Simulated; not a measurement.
# LiTaO2: magnetic states, part 2 of 3

This session on LiTaO2 sets out to relax the cell, then find which magnetic order is lowest.

DFT PBEsol, scalar-relativistic, plane waves, PAW. The steps go on from the part before.

## (4) Relaxing cell and atoms

Input file input.yaml:

```yaml
crystal:
  lattice:
    - [1.422599069, 0.8213379554, 5.3393960006]
    - [-1.422599069, 0.8213379554, 5.3393960006]
    - [0.0, -1.6426759109, 5.3393960006]
  atoms:
    - { symbol: Li, position: [0.0, 0.0, 0.0] }
    - { symbol: Ta, position: [0.5, 0.5, 0.5] }
    - { symbol: O, position: [0.2535895119, 0.2535895119, 0.2535895119] }
    - { symbol: O, position: [0.7464104881, 0.7464104881, 0.7464104881] }
basis:
  ecutwfc: 420
kpoints:
  mp_grid: { grid: [18, 18, 18] }
hamiltonian:
  xc: pbesol
scf:
  occupations: { method: gaussian, width: 0.1 }
output:
  forces: true
  stress: true
  eigenvalues: true
  write_density: true
  write_potential: true
  elf: true
  volumetric_format: npy
relax:
  adjacent_minimum: "off"
  f_tol: 0.01
  max_steps: 80
  cell: { stress_tol: 0.05 }
```

Started as:

```bash
dft run input.yaml --threads 1 --pin off --max-ram 2560MiB --backend cpu --events-out ev --progress --plain --runs-dir out
```

What it wrote:

```text
Warning: RAYON_NUM_THREADS=1 ignored (pool sized by the plan → 1); use --threads N
basis.fft_grid_basis auto: the FFT boxes are laid along the combinations [[1, -1, 0], [0, 1, 0], [0, -1, 1]] of the cell's own vectors, 2.845, 5.586 and 2.845 Å long. The dense box has 20×40×20 points. Along the cell's own vectors, as sized, it would have 40×40×40, 4.00 times as many. Of the 12 symmetry operations that the crystal satisfies within crystal.symmetry.tolerance (time reversal apart; of a slab, those that keep its plane) the dense box along the cell's own vectors carries 12, and the one as laid loses 8 of those. basis.fft_grid_basis: typed keeps the cell's own vectors: state it where this run's energies or levels are differenced outside the engine with another run's, or held beside a run that keeps those vectors. Those combinations have planes normal to reciprocal vector 3, as the cell's own vectors have. Each planar average written beside output.write_density, output.write_potential has a row for each plane of the box: 20. The volumetric files lie along those combinations, not along the cell's own vectors: a cube or XSF file states them, and fields.json those of NumPy files.
Engine: dft, aarch64-unknown-linux-gnu
Pseudopotentials: kind: paw
Pseudopotential: Li, paw, valence charge 3, recommended cutoff 420 eV (normal), Li.paw
Pseudopotential: Ta, paw, valence charge 13, recommended cutoff 420 eV (normal), Ta.paw
Pseudopotential: O, paw, valence charge 6, recommended cutoff 420 eV (normal), O.paw
Functional definition: PBEsol
  exchange = pbesol_x
  correlation = pbesol_c
Crystal: 4 atoms, lattice volume = 37.432 Å³
Basis set: ecut = 420 eV, 737 PW (Γ), FFT grids on a1−a2, a2, −a2+a3, exchange–correlation on 40×80×40 points (8 copies of the dense FFT grid, shifted against one another)
Bands: 18, of which v1, the nominal top of the filled ones, is band 14 counted from 1 (13 counted from 0)
Symmetry: 12 space group operations
Space group: R-3m (ITA 166), of the structure as read, at distance tolerance 3.3e-5 Å
k-points: 580 of 5832
Non-local potential: Li, projectors of the file, l = 0: 3, l = 1: 2, l = 2: 1
Non-local potential: Ta, projectors of the file, l = 0: 3, l = 1: 2, l = 2: 2, l = 3: 1
Non-local potential: O, projectors of the file, l = 0: 2, l = 1: 2, l = 2: 1
PAW form: soft (Blöchl's): semilocal exchange-correlation on the pseudo side does not see the compensation charge
PAW frozen core: Ta, regenerated for the run's functional, and the local potential with it (the file was generated under x = pbe(κ = 0.804, μ = 0.2195149727645171), c = pbe(β = 0.06672455060314922))
PAW frozen core: O, regenerated for the run's functional, and the local potential with it (the file was generated under x = pbe(κ = 0.804, μ = 0.2195149727645171), c = pbe(β = 0.06672455060314922))
PAW one-centre angular grid: Li, 110 points (default); XC on 64 Gauss nodes
PAW one-centre angular grid: Ta, 590 points (default); XC on 64 Gauss nodes
PAW one-centre angular grid: O, 110 points (default); XC on 64 Gauss nodes
Initial density: superposition of atomic densities (neutral atoms: chi_scale 0, normalization atom), corrected by the library's trained network
Initial wavefunctions: pseudopotential atomic-orbital guess
Functional: x = pbesol(κ = 0.804, μ = 0.12345679012345678), c = pbesol(β = 0.046)
SCF iter   1: F=—  HF=-11135.080430 eV  |F-HF|=—  |Δ(HF+E_count)|=         —  Δρ=1.40e-2  dr2=5.34e-2  ethr=1.77e-3  ⟨swp⟩=5.5  Hψ=50418  notcnv=0
preconditioner: auto → Kerker (q_TF=auto, 2.599 Å⁻¹)  [metal: Δε(μ)=0.001 eV  Ē_g=12.089 eV  σ=0.100 eV  W_gap=0.00  n_scr=10 (ndim 8)  ℏωp=25.7 eV  f_vac=0.000  D(μ)=0.58/eV (n_scr^D=2)]
SCF iter   2: F=—  HF=-11135.067399 eV  |F-HF|=—  |Δ(HF+E_count)|=   1.30e-2  Δρ=4.82e-3  dr2=1.41e-2  ethr=1.91e-4  ⟨swp⟩=2.5  Hψ=19742  notcnv=0
SCF iter   3: F=—  HF=-11135.064874 eV  |F-HF|=—  |Δ(HF+E_count)|=   2.53e-3  Δρ=2.70e-3  dr2=5.17e-3  ethr=5.02e-5  ⟨swp⟩=1.0  Hψ=10436  notcnv=0
SCF iter   4: F=—  HF=-11135.063497 eV  |F-HF|=—  |Δ(HF+E_count)|=   1.38e-3  Δρ=5.65e-4  dr2=3.38e-4  ethr=1.85e-5  ⟨swp⟩=2.4  Hψ=15001  notcnv=0
SCF iter   5: F=—  HF=-11135.063434 eV  |F-HF|=—  |Δ(HF+E_count)|=   6.36e-5  Δρ=1.73e-4  dr2=3.06e-5  ethr=1.21e-6  ⟨swp⟩=2.5  Hψ=14148  notcnv=0
SCF iter   6: F=—  HF=-11135.063412 eV  |F-HF|=—  |Δ(HF+E_count)|=   2.18e-5  Δρ=5.41e-5  dr2=1.53e-6  ethr=1.09e-7  ⟨swp⟩=2.0  Hψ=14257  notcnv=0
SCF iter   7: F=-11135.063412 eV  HF=-11135.063412 eV  |F-HF|=5.98e-9  |Δ(HF+E_count)|=   2.23e-7  Δρ=1.25e-5  dr2=5.61e-8  ethr=3.57e-10  ⟨swp⟩=6.6  Hψ=68241  notcnv=0
the search or the solves at the SCF's close seem to have found levels that the self-consistency loop had missed (the run counts 2). By its estimate they hold under 1e-12 electrons; where the run keeps them, the occupations were computed again with them
SCF 1 converged in 7 iterations: F = -11135.063412 eV  dr2 = 5.61e-8
relax step   1: F+E_penalty+E_count = -11135.06341182 eV  Δ(F+E_penalty+E_count) = +0.000e0 eV  max|allowed force component| = 6.450e-2 eV/Å  Δτ_max = 0.0000 Å  P = +0.160 GPa  Ω = 37.432 Å³  (7 SCF iters, dr2 threshold 1.00e-7 eV, accepted)
Crystal: 4 atoms, lattice volume = 37.398 Å³
Basis set: ecut = 420 eV, 743 PW (Γ), FFT grids on a1−a2, a2, −a2+a3, exchange–correlation on 40×80×40 points (8 copies of the dense FFT grid, shifted against one another)
Initial density: handed on by an earlier stage of this run
Initial wavefunctions: those handed on with the density
iter 1 solved again at ethr=1.90e-6 eV; its pass at ethr=3.10e-3 eV (dr2=5.32e-4 eV) is discarded
SCF iter   1: F=—  HF=-11135.063785 eV  |F-HF|=—  |Δ(HF+E_count)|=         —  Δρ=1.06e-3  dr2=5.44e-4  ethr=1.90e-6  ⟨swp⟩=2.0  Hψ=60398  notcnv=0
preconditioner: auto → Kerker (q_TF=auto, 2.600 Å⁻¹)  [metal: Δε(μ)=0.012 eV  Ē_g=12.075 eV  σ=0.100 eV  W_gap=0.07  n_scr=10 (ndim 8)  ℏωp=25.8 eV  f_vac=0.000  D(μ)=0.56/eV (n_scr^D=2)]
SCF iter   2: F=—  HF=-11135.063689 eV  |F-HF|=—  |Δ(HF+E_count)|=   9.57e-5  Δρ=5.72e-4  dr2=1.72e-4  ethr=1.90e-6  ⟨swp⟩=1.1  Hψ=10481  notcnv=0
SCF iter   3: F=—  HF=-11135.063631 eV  |F-HF|=—  |Δ(HF+E_count)|=   5.82e-5  Δρ=2.61e-4  dr2=4.84e-5  ethr=6.14e-7  ⟨swp⟩=2.6  Hψ=16759  notcnv=0
SCF iter   4: F=—  HF=-11135.063620 eV  |F-HF|=—  |Δ(HF+E_count)|=   1.06e-5  Δρ=7.10e-5  dr2=3.81e-6  ethr=1.73e-7  ⟨swp⟩=2.6  Hψ=14846  notcnv=0
SCF iter   5: F=-11135.063619 eV  HF=-11135.063619 eV  |F-HF|=1.25e-7  |Δ(HF+E_count)|=   8.97e-7  Δρ=1.78e-5  dr2=2.35e-7  ethr=1.43e-9  ⟨swp⟩=7.4  Hψ=70359  notcnv=0
SCF 2 converged in 5 iterations: F = -11135.063619 eV  dr2 = 2.35e-7
relax step   2: F+E_penalty+E_count = -11135.06361917 eV  Δ(F+E_penalty+E_count) = -2.074e-4 eV  max|allowed force component| = 3.810e-2 eV/Å  Δτ_max = 0.0014 Å  P = +0.241 GPa  Ω = 37.398 Å³  energy of the carried Pulay correction = +1.525e-4 eV  (5 SCF iters, dr2 threshold 4.00e-7 eV, accepted)
Crystal: 4 atoms, lattice volume = 37.436 Å³
iter 1 solved again at ethr=4.09e-7 eV; its pass at ethr=3.10e-3 eV (dr2=1.14e-4 eV) is discarded
SCF iter   1: F=—  HF=-11135.064058 eV  |F-HF|=—  |Δ(HF+E_count)|=         —  Δρ=5.02e-4  dr2=1.37e-4  ethr=4.09e-7  ⟨swp⟩=2.4  Hψ=56800  notcnv=0
preconditioner: auto → Kerker (q_TF=auto, 2.599 Å⁻¹)  [metal: Δε(μ)=0.008 eV  Ē_g=12.088 eV  σ=0.100 eV  W_gap=0.04  n_scr=10 (ndim 8)  ℏωp=25.7 eV  f_vac=0.000  D(μ)=0.56/eV (n_scr^D=2)]
SCF iter   2: F=—  HF=-11135.064022 eV  |F-HF|=—  |Δ(HF+E_count)|=   3.62e-5  Δρ=2.86e-4  dr2=4.69e-5  ethr=4.09e-7  ⟨swp⟩=1.1  Hψ=10507  notcnv=0
SCF iter   3: F=—  HF=-11135.064009 eV  |F-HF|=—  |Δ(HF+E_count)|=   1.22e-5  Δρ=1.60e-4  dr2=1.49e-5  ethr=1.67e-7  ⟨swp⟩=2.1  Hψ=14450  notcnv=0
SCF iter   4: F=—  HF=-11135.064006 eV  |F-HF|=—  |Δ(HF+E_count)|=   3.13e-6  Δρ=3.81e-5  dr2=1.09e-6  ethr=5.33e-8  ⟨swp⟩=2.5  Hψ=14875  notcnv=0
SCF iter   5: F=-11135.064006 eV  HF=-11135.064006 eV  |F-HF|=2.25e-8  |Δ(HF+E_count)|=   2.59e-7  Δρ=1.01e-5  dr2=5.81e-8  ethr=1.43e-9  ⟨swp⟩=9.9  Hψ=73303  notcnv=0
SCF 3 converged in 5 iterations: F = -11135.064006 eV  dr2 = 5.81e-8
relax step   3: F+E_penalty+E_count = -11135.06400601 eV  Δ(F+E_penalty+E_count) = -3.868e-4 eV  max|allowed force component| = 7.997e-4 eV/Å  Δτ_max = 0.0005 Å  P = +0.038 GPa  Ω = 37.436 Å³  energy of the carried Pulay correction = -1.707e-5 eV  (5 SCF iters, dr2 threshold 4.00e-7 eV, accepted)
Crystal: 4 atoms, lattice volume = 37.441 Å³
iter 1 solved again at ethr=5.91e-10 eV; its pass at ethr=3.10e-3 eV (dr2=1.65e-7 eV) is discarded
SCF iter   1: F=—  HF=-11135.063999 eV  |F-HF|=—  |Δ(HF+E_count)|=         —  Δρ=1.71e-5  dr2=1.57e-7  ethr=5.91e-10  ⟨swp⟩=2.0  Hψ=54598  notcnv=0
preconditioner: auto → Kerker (q_TF=auto, 2.599 Å⁻¹)  [metal: Δε(μ)=0.009 eV  Ē_g=12.083 eV  σ=0.100 eV  W_gap=0.05  n_scr=10 (ndim 8)  ℏωp=25.7 eV  f_vac=0.000  D(μ)=0.56/eV (n_scr^D=2)]
SCF iter   2: F=—  HF=-11135.063986 eV  |F-HF|=—  |Δ(HF+E_count)|=   1.35e-5  Δρ=1.03e-5  dr2=8.15e-8  ethr=5.59e-10  ⟨swp⟩=2.2  Hψ=16519  notcnv=0
SCF iter   3: F=—  HF=-11135.063986 eV  |F-HF|=—  |Δ(HF+E_count)|=   1.25e-8  Δρ=5.61e-6  dr2=1.87e-8  ethr=2.91e-10  ⟨swp⟩=2.6  Hψ=14610  notcnv=0
SCF iter   4: F=-11135.063986 eV  HF=-11135.063986 eV  |F-HF|=2.66e-9  |Δ(HF+E_count)|=   4.30e-9  Δρ=1.88e-6  dr2=3.65e-9  ethr=2.49e-11  ⟨swp⟩=7.1  Hψ=54705  notcnv=0
SCF 4 converged in 4 iterations: F = -11135.063986 eV  dr2 = 3.65e-9
relax step   4: F+E_penalty+E_count = -11135.06398601 eV  Δ(F+E_penalty+E_count) = +2.000e-5 eV  max|allowed force component| = 1.022e-3 eV/Å  Δτ_max = 0.0000 Å  P = +0.009 GPa  Ω = 37.441 Å³  energy of the carried Pulay correction = -3.790e-5 eV  (4 SCF iters, dr2 threshold 6.98e-9 eV, accepted)
Initial wavefunctions: pseudopotential atomic-orbital guess (no wavefunctions were taken with the density)
iter 1 solved again at ethr=1.13e-7 eV; its pass at ethr=3.10e-3 eV (dr2=3.16e-5 eV) is discarded
SCF iter   1: F=—  HF=-11135.064058 eV  |F-HF|=—  |Δ(HF+E_count)|=         —  Δρ=5.23e-5  dr2=5.00e-8  ethr=1.13e-7  ⟨swp⟩=3.0  Hψ=73689  notcnv=0
SCF iter   2: F=—  HF=-11135.064047 eV  |F-HF|=—  |Δ(HF+E_count)|=   1.06e-5  Δρ=2.69e-5  dr2=1.52e-8  ethr=1.78e-10  ⟨swp⟩=2.1  Hψ=18038  notcnv=0
SCF iter   3: F=—  HF=-11135.064048 eV  |F-HF|=—  |Δ(HF+E_count)|=   6.46e-7  Δρ=3.31e-6  dr2=3.09e-9  ethr=5.42e-11  ⟨swp⟩=2.0  Hψ=15467  notcnv=0
SCF iter   4: F=—  HF=-11135.064048 eV  |F-HF|=—  |Δ(HF+E_count)|=  9.22e-10  Δρ=1.18e-6  dr2=5.59e-10  ethr=1.10e-11  ⟨swp⟩=2.4  Hψ=14368  notcnv=0
SCF iter   5: F=—  HF=-11135.064048 eV  |F-HF|=—  |Δ(HF+E_count)|=  2.20e-10  Δρ=6.49e-7  dr2=2.41e-10  ethr=2.00e-12  ⟨swp⟩=2.0  Hψ=15192  notcnv=0
SCF iter   6: F=—  HF=-11135.064048 eV  |F-HF|=—  |Δ(HF+E_count)|=  4.18e-11  Δρ=3.63e-7  dr2=4.74e-11  ethr=1.00e-12  ⟨swp⟩=1.1  Hψ=10517  notcnv=0
SCF iter   7: F=-11135.064048 eV  HF=-11135.064048 eV  |F-HF|=9.09e-12  |Δ(HF+E_count)|=    0.00e0  Δρ=1.59e-7  dr2=6.37e-12  ethr=1.00e-12  ⟨swp⟩=5.3  Hψ=41491  notcnv=0
SCF 5 converged in 7 iterations: F = -11135.064048 eV  dr2 = 6.37e-12
relax step   5: F+E_penalty+E_count = -11135.06404814 eV  Δ(F+E_penalty+E_count) = -6.212e-5 eV  max|allowed force component| = 1.046e-3 eV/Å  Δτ_max = 0.0000 Å  P = +0.013 GPa  Ω = 37.441 Å³  stress off target by 5.18e-2 GPa  SCF on the basis re-selected at this cell (its energy is not comparable with the rows above)  (7 SCF iters)
basis re-selected at this cell: Δ(F+E_penalty+E_count) = -6.212e-5 eV, ΔP = +0.003 GPa vs the last step (what re-selecting the basis moved, of the pressure what is left beyond the Pulay correction that the steps carried, after the strain that the cell walked since its last selection, with what the two solves' SCF thresholds leave and, on support functions, any second-order correction that the steps lacked; it is no measure of the basis error at this ecutwfc). This SCF's stress stands 5.18e-2 GPa from its target on what of the cell is left free (relax.cell.stress_tol is 5.00e-2 GPa) and its largest allowed force component is 1.05e-3 eV/Å (relax.f_tol is 1.00e-2 eV/Å): not within both, so this SCF does not close the relaxation
Crystal: 4 atoms, lattice volume = 37.446 Å³
iter 1 solved again at ethr=2.03e-10 eV; its pass at ethr=3.10e-3 eV (dr2=5.70e-8 eV) is discarded
SCF iter   1: F=—  HF=-11135.064038 eV  |F-HF|=—  |Δ(HF+E_count)|=         —  Δρ=2.46e-5  dr2=8.65e-8  ethr=2.03e-10  ⟨swp⟩=3.0  Hψ=62398  notcnv=0
preconditioner: auto → Kerker (q_TF=auto, 2.599 Å⁻¹)  [metal: Δε(μ)=0.009 eV  Ē_g=12.082 eV  σ=0.100 eV  W_gap=0.05  n_scr=10 (ndim 8)  ℏωp=25.7 eV  f_vac=0.000  D(μ)=0.56/eV (n_scr^D=2)]
SCF iter   2: F=—  HF=-11135.064025 eV  |F-HF|=—  |Δ(HF+E_count)|=   1.34e-5  Δρ=1.32e-5  dr2=3.35e-8  ethr=2.03e-10  ⟨swp⟩=2.0  Hψ=17838  notcnv=0
SCF iter   3: F=-11135.064025 eV  HF=-11135.064025 eV  |F-HF|=2.51e-9  |Δ(HF+E_count)|=   3.45e-9  Δρ=3.44e-6  dr2=3.33e-9  ethr=2.39e-11  ⟨swp⟩=5.4  Hψ=59788  notcnv=0
SCF 6 converged in 3 iterations: F = -11135.064025 eV  dr2 = 3.33e-9
relax step   6: F+E_penalty+E_count = -11135.06402504 eV  Δ(F+E_penalty+E_count) = +2.310e-5 eV  max|allowed force component| = 7.939e-4 eV/Å  Δτ_max = 0.0002 Å  P = -0.000 GPa  Ω = 37.446 Å³  energy of the carried Pulay correction = -2.482e-5 eV  (3 SCF iters, dr2 threshold 6.70e-9 eV, accepted)
iter 1 solved again at ethr=1.10e-7 eV; its pass at ethr=3.10e-3 eV (dr2=3.09e-5 eV) is discarded
SCF iter   1: F=—  HF=-11135.064069 eV  |F-HF|=—  |Δ(HF+E_count)|=         —  Δρ=3.44e-6  dr2=1.97e-9  ethr=1.10e-7  ⟨swp⟩=3.0  Hψ=73700  notcnv=0
eigensolver tolerance schedule: the retry pair's looser diagonalisation over-reported the residual by 15677.14 of it (diagonalisation noise at 1.27 of the residual, at the tolerance the schedule requests for it); recorded, not acted on — ethr = c·dr2/N_el stays at c = 1.0e-1
SCF iter   2: F=—  HF=-11135.064056 eV  |F-HF|=—  |Δ(HF+E_count)|=   1.30e-5  Δρ=2.19e-6  dr2=1.37e-9  ethr=7.04e-12  ⟨swp⟩=3.1  Hψ=23313  notcnv=0
SCF iter   3: F=—  HF=-11135.064056 eV  |F-HF|=—  |Δ(HF+E_count)|=  7.28e-12  Δρ=1.96e-6  dr2=1.49e-9  ethr=4.88e-12  ⟨swp⟩=2.0  Hψ=15668  notcnv=0
SCF iter   4: F=—  HF=-11135.064056 eV  |F-HF|=—  |Δ(HF+E_count)|=  2.47e-10  Δρ=5.75e-7  dr2=2.65e-10  ethr=4.88e-12  ⟨swp⟩=2.6  Hψ=15206  notcnv=0
SCF iter   5: F=-11135.064056 eV  HF=-11135.064056 eV  |F-HF|=1.82e-11  |Δ(HF+E_count)|=  4.37e-11  Δρ=1.62e-7  dr2=2.94e-11  ethr=1.00e-12  ⟨swp⟩=4.9  Hψ=48418  notcnv=0
SCF 7 converged in 5 iterations: F = -11135.064056 eV  dr2 = 2.94e-11
relax step   7: F+E_penalty+E_count = -11135.06405596 eV  Δ(F+E_penalty+E_count) = -3.092e-5 eV  max|allowed force component| = 7.782e-4 eV/Å  Δτ_max = 0.0000 Å  P = +0.000 GPa  Ω = 37.446 Å³  stress off target by 2.75e-3 GPa  SCF on the basis re-selected at this cell (its energy is not comparable with the rows above)  (5 SCF iters)
basis re-selected at this cell: Δ(F+E_penalty+E_count) = -3.092e-5 eV, ΔP = +0.001 GPa vs the last step (what re-selecting the basis moved, of the pressure what is left beyond the Pulay correction that the steps carried, after the strain that the cell walked since its last selection, with what the two solves' SCF thresholds leave and, on support functions, any second-order correction that the steps lacked; it is no measure of the basis error at this ecutwfc). This SCF's stress stands 2.75e-3 GPa from its target on what of the cell is left free (relax.cell.stress_tol is 5.00e-2 GPa) and its largest allowed force component is 7.78e-4 eV/Å (relax.f_tol is 1.00e-2 eV/Å): within both
SCF converged after 5 iterations
Free energy (F): -11135.064056 eV
Harris-Foulkes:  -11135.064056 eV  (|F-HF|=1.82e-11)
Internal energy: -11135.061233 eV  (E = F + TS)
E sigma→0 (E₀):  -11135.062645 eV
Entropy (-TS):   -0.002823 eV (-0.706 meV/atom)
Fermi energy:    14.271957 eV
--- Per-component energies (eV) ---
  E_band       = -192.153671
  E_kinetic    = 743.295998
  E_local      = -1440.322268  (includes V_loc(G=0)·N_el)
  E_nonlocal   = 81.425140
  E_hartree    = 515.137279
  E_xc         = -375.623953
  E_vxc        = -407.682792  (∫ρ·V_xc dr)
  E_paw        = -8597.505181  (= ΣΔE_a)
  E_vpaw       = -199.149236  (= ΣTr[D̂ρ^β])
  E_aug_tail   = 0.005015  (compensation charges beyond the density's cutoff)
  E_ewald      = -2061.757486
  E_core_change = 0.284222  (= ΣΔE_core)
  E_smearing   = -0.002823  (= −TS)
  E_closure    = 0.000000  (closes the sum)
  Σ components = -11135.064056   (vs F -11135.064056, Δ=0.00e0)
--- Forces (eV/Å), atoms counted from 1 ---
  atom   1  Li     0.00000000     0.00000000     0.00000000
  atom   2  Ta     0.00000000     0.00000000    -0.00000000
  atom   3  O      0.00000000     0.00000000    -0.00077823
  atom   4  O     -0.00000000    -0.00000000     0.00077823
  max |Σ_I F_I| component: 2.17e-19 eV/Å
--- Stress (GPa, compression-positive) ---
       -0.000671       0.000000       0.000000
        0.000000      -0.000671      -0.000000
        0.000000      -0.000000       0.002753
  P = ⅓ Tr σ = 0.0005 GPa (0.005 kbar)
--- Band table (eV; the first three rows and the last of 580) ---
  k-point 0: bands = ["-54.5266", "-30.7477", "-21.2759", "-20.5222", "-20.5222", "-6.5293", "-5.1293", "5.4577", "8.9557", "8.9557", "9.9479", "10.8330", "10.8330", "13.1405", "14.9162", "14.9162", "17.1697", "18.6708"]
  k-point 1: bands = ["-54.5231", "-30.7466", "-21.2662", "-20.5686", "-20.5318", "-6.4820", "-5.1381", "5.5451", "8.7653", "8.9759", "10.0457", "10.6219", "10.7769", "13.1949", "14.8141", "15.0083", "17.3413", "18.4917"]
  k-point 2: bands = ["-54.5129", "-30.7434", "-21.2381", "-20.7005", "-20.5592", "-6.3475", "-5.1626", "5.7919", "8.3940", "9.0225", "10.0520", "10.1561", "10.6354", "13.3264", "14.5868", "15.2764", "17.7366", "18.3655"]
  k-point 579: bands = ["-54.5266", "-30.7480", "-21.2753", "-20.5222", "-20.5222", "-6.3598", "-5.3564", "6.2600", "8.4100", "9.0026", "9.0026", "10.7549", "10.7549", "13.8757", "14.9677", "14.9677", "17.4703", "18.5878"]
--- Relaxed structure (5 steps of the walk, 5 accepted, 2 SCFs on fresh bases) ---
  F+E_penalty+E_count = -11135.06405596 eV   max|allowed force component| = 7.782e-4 eV/Å   (the final SCF, on the basis selected at the relaxed cell)
  cell:  # Å, volume = 37.4463 Å³
    - [1.4205321482988247, 0.8201446181961229, 5.356937739895211]
    - [-1.4205321482988247, 0.8201446181961229, 5.356937739895211]
    - [1.5804291707175887e-33, -1.6402892364424102, 5.356937739887531]
  atoms:
    - { symbol: Li, position: [4.9706681575727915e-21, 4.9706681575727915e-21, 4.970668157449631e-21] }
    - { symbol: Ta, position: [0.49999999999999994, 0.49999999999999994, 0.4999999999999999] }
    - { symbol: O, position: [0.2536376218164017, 0.2536376218164017, 0.2536376218164017] }
    - { symbol: O, position: [0.7463623781835982, 0.7463623781835982, 0.7463623781835981] }
```

It took 2.3 min on 1 thread of Arm Neoverse V2, shared host; peak memory 0.62 GiB.

Step by step:

```csv
step,energy from step 1 (eV/cell),largest force component (eV/Å),pressure (GPa),volume (Å³)
1,0.0000,0.0645,0.16,37.43
2,-0.0002,0.0381,0.24,37.40
3,-0.0006,0.0008,0.04,37.44
4,-0.0006,0.0010,0.01,37.44
5,-0.0006,0.0010,0.01,37.44
6,-0.0006,0.0008,0.00,37.45
7,-0.0006,0.0008,0.00,37.45
```

Step 1 is the start. Steps 5, 7 each repeat the geometry before them on a plane-wave basis chosen anew, so the energy can jump there without any move.

Lengths and angles in the start's conventional setting:

|  | before | after | change |
| --- | --- | --- | --- |
| a (Å) | 2.845 | 2.841 | -0.1 % |
| b (Å) | 2.845 | 2.841 | -0.1 % |
| c (Å) | 16.018 | 16.071 | +0.3 % |
| volume (Å³/atom) | 9.36 | 9.36 | 0.0 % |
| shortest distance (Å) | 2.081 | 2.081 | 0.0 % |
| space group (0.01 Å) | R-3m | R-3m | same |

The run keeps the 12 symmetry operations of the start, so it could not have lowered the symmetry.

Axes a, b and c in the maps are those of this run's conventional cell (a, b, c = 2.841, 2.841, 16.071 Å).

Density in a lattice plane of the grid's cell (edges 2.84 and 16.07 Å, at 0.000 of the third edge), which holds Li and Ta and O.

Ten even steps from '0' (0.06 e/Å³) to '9' (9.42 e/Å³):
```
000000
000000
000100
000000
730003
100000
000000
000000
100000
340004
100000
000000
000000
100000
730003
000000
000100
000000
000000
910001
```
Columns run along the first of these edges and rows up along the second, over one cell in 6 and 20 even steps from the bottom left corner. Atoms in the plane (fractional): Li at (0.00, 0.00), Ta at (0.00, 0.50), O at (0.00, 0.25), O at (0.00, 0.75).

ELF in the same plane.

Values, 12 rows by 6 columns:
```
0.05 0.15 0.55 0.74 0.55 0.14
0.34 0.24 0.36 0.57 0.37 0.23
0.22 0.76 0.54 0.08 0.54 0.76
0.21 0.09 0.03 0.02 0.02 0.09
0.10 0.17 0.55 0.72 0.55 0.17
0.00 0.63 0.38 0.25 0.38 0.63
0.10 0.17 0.55 0.72 0.55 0.17
0.21 0.09 0.02 0.02 0.03 0.09
0.22 0.76 0.54 0.08 0.54 0.76
0.34 0.23 0.37 0.57 0.36 0.24
0.05 0.14 0.55 0.74 0.55 0.15
1.00 0.63 0.02 0.05 0.02 0.63
```
Columns run along the first of these edges and rows up along the second, over one cell in 6 and 12 even steps from the bottom left corner. Atoms in the plane (fractional): Li at (0.00, 0.00), Ta at (0.00, 0.50), O at (0.00, 0.25), O at (0.00, 0.75).

Both are smooth fields of the valence electrons: close to the nuclei they are not physical.

The highest ELF values outside the cores: 0.85 in the shell around O, 0.6 Å from O; 0.85 beside O, off the lines to its neighbours, 0.6 Å from O.

(Part 2 of 3 ends here.)
